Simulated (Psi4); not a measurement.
**WO3 (SMILES [O]=[W](=[O])=[O]) at B3LYP/def2-SVPD (core potential)**

What is the energy change on altering one bond length of WO3 at B3LYP/def2-SVPD (core potential)? 

Program for the calculation: Psi4 1.11.

10 further runs of the same task are left out: 5 that didn't finish, 5 set aside as unsound or not needed.

### Step 1. The structure to begin with

WO3: 4 atoms, total charge 0, spin state singlet. As SMILES, `[O]=[W](=[O])=[O]`. The shape comes from GFN2-xTB, which is rough for such elements, and wasn't checked as a minimum.

Bond lengths: W1–O2 1.735 Å, W1–O3 1.734 Å, W1–O4 1.734 Å. Angles: O2–W1–O3 116.3°, O2–W1–O4 116.3°, O3–W1–O4 116.3°.

### Step 2. Energy and forces at B3LYP/def2-SVPD (core potential)

Input file calc.dat:

```
memory 1.6 GB

molecule {
  0 1
  W     -0.002290     0.001670     0.253080
  O      1.701700    -0.028520    -0.070750
  O     -0.825400     1.486450    -0.101670
  O     -0.874010    -1.459590    -0.080670
  symmetry c1
}

set basis def2-SVPD
set puream true
set e_convergence 1e-09
set d_convergence 1e-08
set scf_type pk
set dft_radial_points 99
set dft_spherical_points 590

gradient('b3lyp')
```

The run is started by

```console
$ psi4 -i calc.dat -o calc.out -n 1
```

calc.out, cut to the lines that bear on the results:

```text
[...]
    !!!  WARNING: ECP capability is in beta. Please check occupations closely.  !!!
[...]
  Running in c1 symmetry.
[...]
  Nuclear repulsion =  137.000747574411719
[...]
  Multiplicity = 1
[...]
  Nalpha       = 19
  Nbeta        = 19
[...]
    Number of basis functions: 104
[...]
   @RKS iter   1:  -291.33187026180929    1.03584e-01   1.69039e-02 DIIS/ADIIS
[...]
   @RKS iter  15:  -292.67646575692976   -5.96856e-12   3.52040e-09 DIIS
[...]
    Orbital Energies [Eh]
    ---------------------
    Doubly Occupied:
       1A    -19.176277     2A    -19.176227     3A    -19.176173
       4A     -3.101407     5A     -1.754585     6A     -1.754494
       7A     -1.753195     8A     -0.952666     9A     -0.917361
      10A     -0.917292    11A     -0.452483    12A     -0.452451
      13A     -0.425958    14A     -0.425768    15A     -0.423957
      16A     -0.361233    17A     -0.337473    18A     -0.336969
      19A     -0.336945
[...]
  @RKS Final Energy:  -292.67646575692976
   => Energetics <=
    Nuclear Repulsion Energy =            137.0007475744117187
    One-Electron Energy =                -695.5797537752869175
    Two-Electron Energy =                 292.8846874451534177
    DFT Exchange-Correlation Energy =     -26.9821470012079061
    Empirical Dispersion Energy =           0.0000000000000000
    VV10 Nonlocal Energy =                  0.0000000000000000
    Total Energy =                       -292.6764657569297583
[...]
 Multipole Moments:
 ------------------------------------------------------------------------------------
     Multipole            Electronic (a.u.)      Nuclear  (a.u.)        Total (a.u.)
 ------------------------------------------------------------------------------------
 L = 1.  Multiply by 2.5417464519 to convert [e a0] to [Debye]
 Dipole X            :         -0.1066122            0.0931171           -0.0134951
 Dipole Y            :          0.0773055           -0.0678047            0.0095008
 Dipole Z            :         11.7506622          -10.2909664            1.4596958
 Magnitude           :                                                    1.4597891
[...]
  -Total Gradient:
     Atom            X                  Y                   Z
    ------   -----------------  -----------------  -----------------
       1       -0.000296385947    -0.000669960389    -0.043849865713
       2       -0.004981779233     0.000205727991     0.014473103215
       3        0.002497260697    -0.004478033505     0.014696164709
       4        0.002811396857     0.004936255629     0.014715620247
[...]
```

It took 21 s on 1 thread of Intel Xeon Platinum 8488C (Sapphire Rapids), shared host; peak memory 0.64 GiB.

### Step 3. The distorted shape: a single-point energy at B3LYP/def2-SVPD (core potential)

Input file job.dat:

```
memory 1600 MB

molecule mol {
  W
  O 1 r2
  O 1 r3 2 a3
  O 1 r4 3 a4 2 d4

  r2 = 1.995
  r3 = 1.734338
  a3 = 116.28884
  r4 = 1.733945
  a4 = 116.32775
  d4 = -142.75095
  symmetry c1
}

set basis def2-SVPD
set puream true
set e_convergence 1e-09
set d_convergence 1e-08
set scf_type pk
set dft_radial_points 99
set dft_spherical_points 590

E, wfn = energy("b3lyp", return_wfn=True)
oeprop(wfn, "MULLIKEN_CHARGES", "LOWDIN_CHARGES", "DIPOLE")
print_variables()
```

The run is started by

```console
$ psi4 -i job.dat -o job.out -n 1
```

job.out, cut to the lines that bear on the results:

```text
[...]
    !!!  WARNING: ECP capability is in beta. Please check occupations closely.  !!!
[...]
  Running in c1 symmetry.
[...]
  Nuclear repulsion =  130.919475725048585
[...]
  Multiplicity = 1
[...]
  Nalpha       = 19
  Nbeta        = 19
[...]
    Number of basis functions: 104
[...]
   @RKS iter   1:  -291.05888568840982    1.81167e-01   1.77282e-02 DIIS/ADIIS
[...]
   @RKS iter  18:  -292.63922742540552   -6.76437e-12   3.77283e-09 DIIS
[...]
  @RKS Final Energy:  -292.63922742540552
   => Energetics <=
    Nuclear Repulsion Energy =            130.9194757250485850
    One-Electron Energy =                -683.2974554137078940
    Two-Electron Energy =                 286.6097058733602125
    DFT Exchange-Correlation Energy =     -26.8709536101064614
    Empirical Dispersion Energy =           0.0000000000000000
    VV10 Nonlocal Energy =                  0.0000000000000000
    Total Energy =                       -292.6392274254055224
[...]
 Multipole Moments:
 ------------------------------------------------------------------------------------
     Multipole            Electronic (a.u.)      Nuclear  (a.u.)        Total (a.u.)
 ------------------------------------------------------------------------------------
 L = 1.  Multiply by 2.5417464519 to convert [e a0] to [Debye]
 Dipole X            :        -10.8399271            9.5623792           -1.2775479
 Dipole Y            :         -3.6599528            3.2284880           -0.4314648
 Dipole Z            :         -5.4802816            4.6592825           -0.8209991
 Magnitude           :                                                    1.5787115
[...]
  Mulliken Charges: (a.u.)
   Center  Symbol    Alpha    Beta     Spin     Total
       1     W     6.08965  6.08965  0.00000  1.82069
       2     O     4.35540  4.35540  0.00000 -0.71079
       3     O     4.27758  4.27758  0.00000 -0.55516
       4     O     4.27737  4.27737  0.00000 -0.55475
   Total alpha = 19.00000, Total beta = 19.00000, Total charge = -0.00000
  Lowdin Charges: (a.u.)
   Center  Symbol    Alpha    Beta     Spin     Total
       1     W     6.29871  6.29871  0.00000  1.40258
       2     O     4.27612  4.27612  0.00000 -0.55223
[...]
```

Run time: 17 s. Hardware: 1 thread of Intel Xeon Platinum 8488C (Sapphire Rapids), shared host; peak memory 0.64 GiB.

### Step 4. Outcome

Level: B3LYP/def2-SVPD (core potential).

```
                                                         quantity          value
                                        first shape: total energy  -292.67647 Eh
                                       first shape: dipole moment         3.71 D
                                         first shape: HOMO energy       -9.17 eV
                                         first shape: LUMO energy       -6.03 eV
                                       first shape: HOMO–LUMO gap        3.13 eV
                            first shape: largest force on an atom     2.255 eV/Å
                                    distorted shape: total energy  -292.63923 Eh
                                   distorted shape: dipole moment         4.01 D
                                     distorted shape: HOMO energy       -8.46 eV
                                     distorted shape: LUMO energy       -6.31 eV
                                   distorted shape: HOMO–LUMO gap        2.16 eV
energy change with the W1–O2 bond stretched from 1.735 to 1.995 Å       1.013 eV
```

**Reading.** With the W1–O2 bond stretched from 1.735 to 1.995 Å the energy rises by 1.01 eV (23 kcal/mol). The first shape isn't relaxed at this level, so the change isn't measured from a minimum. The largest force (first shape) is 2.26 eV/Å: the shape isn't a stationary point for this species at this level.
